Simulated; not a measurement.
This session for a rigid scan of one bond length of CH₆BNSi, SMILES [SiH3]C1BN1 with the DFT code, driven from Python holds a mistake.

The cells in order, each with its output:

In [1]:
```python
import dft as az
import numpy as np
```

In [2]:
```python
geometry_ang = [
    ("Si", [-1.1046, 0.6939, -0.4742]),
    ("C", [0.4984, -0.1135, -0.3252]),
    ("B", [0.9412, -0.276, 1.1351]),
    ("N", [0.4576, -1.4037, 0.2328]),
    ("H", [-1.7839, 0.3235, -1.7663]),
    ("H", [-2.0272, 0.3824, 0.6361]),
    ("H", [-0.9268, 2.1976, -0.4842]),
    ("H", [1.3378, 0.0122, -1.0987]),
    ("H", [1.4864, 0.1242, 2.185]),
    ("H", [1.2042, -1.9917, -0.0374]),
]
ch6bnsi = az.Crystal.molecule()
for symbol, xyz in geometry_ang:
    ch6bnsi = ch6bnsi.atom(symbol, xyz)

symbols = [site.symbol for site in ch6bnsi.cartesian_sites]
start = np.array([site.position_ang for site in ch6bnsi.cartesian_sites])
axis = (start[4] - start[0]) / np.linalg.norm(start[4] - start[0])
moving = [4]
lengths, energies = [1.325, 1.386, 1.446, 1.506, 1.566, 1.627, 1.687, 1.777], []
for length in lengths:
    xyz = start.copy()
    xyz[moving] += (length - np.linalg.norm(start[4] - start[0])) * axis
    point = az.Crystal.molecule()
    for symbol, xyz in zip(symbols, xyz):
        point = point.atom(symbol, xyz.tolist())
    setup = point.calculation()
    setup = setup.basis(gaussian="def2-SVP")
    setup = setup.correlation("MP2")
    setup = setup.spin("collinear", total=4)
    report = setup.run().report
    energies.append(report["free_energy_ev"])
    print(f"r = {length:6.3f} A  E = {energies[-1]:.5f} eV  <S^2> = {abs(report['mean_field']['state']['spin_squared']):.3f}")
```
```text
r =  1.325 A  E = -11135.40950 eV  <S^2> = 6.031
r =  1.386 A  E = -11135.61207 eV  <S^2> = 6.031
r =  1.446 A  E = -11135.70688 eV  <S^2> = 6.031
r =  1.506 A  E = -11135.72133 eV  <S^2> = 6.031
r =  1.566 A  E = -11135.67398 eV  <S^2> = 6.031
r =  1.627 A  E = -11135.57778 eV  <S^2> = 6.032
r =  1.687 A  E = -11135.83690 eV  <S^2> = 6.039
r =  1.777 A  E = -11136.45238 eV  <S^2> = 6.038
```

In [3]:
```python
# quartic fit about the minimum
fit = np.polynomial.Polynomial.fit(lengths, np.array(energies) - min(energies), 4).convert()
roots = [r.real for r in fit.deriv().roots() if abs(r.imag) < 1e-9 and fit.deriv(2)(r.real) > 0]
r_e = min(roots, key=lambda r: abs(r - lengths[int(np.argmin(energies))]))
print(f"minimum of the fit at {r_e:.4f} A, force constant {fit.deriv(2)(r_e):.2f} eV/A^2")
```
```text
minimum of the fit at 1.4626 A, force constant 21.66 eV/A^2
```

The session ran to its end, but the result can't be trusted. Why?

The fault: the spin state is higher than the ground state's. The change:

```diff
--- before
+++ after
@@
     setup = setup.correlation("MP2")
-    setup = setup.spin("collinear", total=4)
     report = setup.run().report
```

Notebook, run cell by cell (the value of a cell's last expression is shown):

(earlier cells as before)

In [2]:
```python
geometry_ang = [
    ("Si", [-1.1046, 0.6939, -0.4742]),
    ("C", [0.4984, -0.1135, -0.3252]),
    ("B", [0.9412, -0.276, 1.1351]),
    ("N", [0.4576, -1.4037, 0.2328]),
    ("H", [-1.7839, 0.3235, -1.7663]),
    ("H", [-2.0272, 0.3824, 0.6361]),
    ("H", [-0.9268, 2.1976, -0.4842]),
    ("H", [1.3378, 0.0122, -1.0987]),
    ("H", [1.4864, 0.1242, 2.185]),
    ("H", [1.2042, -1.9917, -0.0374]),
]
ch6bnsi = az.Crystal.molecule()
for symbol, xyz in geometry_ang:
    ch6bnsi = ch6bnsi.atom(symbol, xyz)

symbols = [site.symbol for site in ch6bnsi.cartesian_sites]
start = np.array([site.position_ang for site in ch6bnsi.cartesian_sites])
axis = (start[4] - start[0]) / np.linalg.norm(start[4] - start[0])
moving = [4]
lengths, energies = [1.325, 1.386, 1.446, 1.506, 1.566, 1.627, 1.687, 1.777], []
for length in lengths:
    xyz = start.copy()
    xyz[moving] += (length - np.linalg.norm(start[4] - start[0])) * axis
    point = az.Crystal.molecule()
    for symbol, xyz in zip(symbols, xyz):
        point = point.atom(symbol, xyz.tolist())
    setup = point.calculation()
    setup = setup.basis(gaussian="def2-SVP")
    setup = setup.correlation("MP2")
    report = setup.run().report
    energies.append(report["free_energy_ev"])
    print(f"r = {length:6.3f} A  E = {energies[-1]:.5f} eV  <S^2> = {abs(report['mean_field']['state']['spin_squared']):.3f}")
```
```text
r =  1.325 A  E = -11146.94666 eV  <S^2> = 0.000
r =  1.386 A  E = -11147.15259 eV  <S^2> = 0.000
r =  1.446 A  E = -11147.25059 eV  <S^2> = 0.000
r =  1.506 A  E = -11147.26795 eV  <S^2> = 0.000
r =  1.566 A  E = -11147.22306 eV  <S^2> = 0.000
r =  1.627 A  E = -11147.12874 eV  <S^2> = 0.000
r =  1.687 A  E = -11146.99990 eV  <S^2> = 0.000
r =  1.777 A  E = -11146.75923 eV  <S^2> = 0.000
```

In [3]:
```python
# quartic fit about the minimum
fit = np.polynomial.Polynomial.fit(lengths, np.array(energies) - min(energies), 4).convert()
roots = [r.real for r in fit.deriv().roots() if abs(r.imag) < 1e-9 and fit.deriv(2)(r.real) > 0]
r_e = min(roots, key=lambda r: abs(r - lengths[int(np.argmin(energies))]))
print(f"minimum of the fit at {r_e:.4f} A, force constant {fit.deriv(2)(r_e):.2f} eV/A^2")
```
```text
minimum of the fit at 1.4904 A, force constant 18.54 eV/A^2
```

Caveats:
- Total energies depend on the basis set; only differences at equal settings carry meaning.
- The rest of the molecule is held rigid at a force-field or estimated start geometry, and the basis set is modest; single-reference methods fail as a bond breaks.
- The orbitals are restricted, so S² is zero by construction.
- S² is that of the Hartree-Fock reference.
- Wall time of the script: 6.2 s on 1 thread of Intel(R) Xeon(R) 6975P-C (Granite Rapids) (shared host), peak memory 0.22 GiB.

(Lines on the test bed's own set-up are left out of the output.)
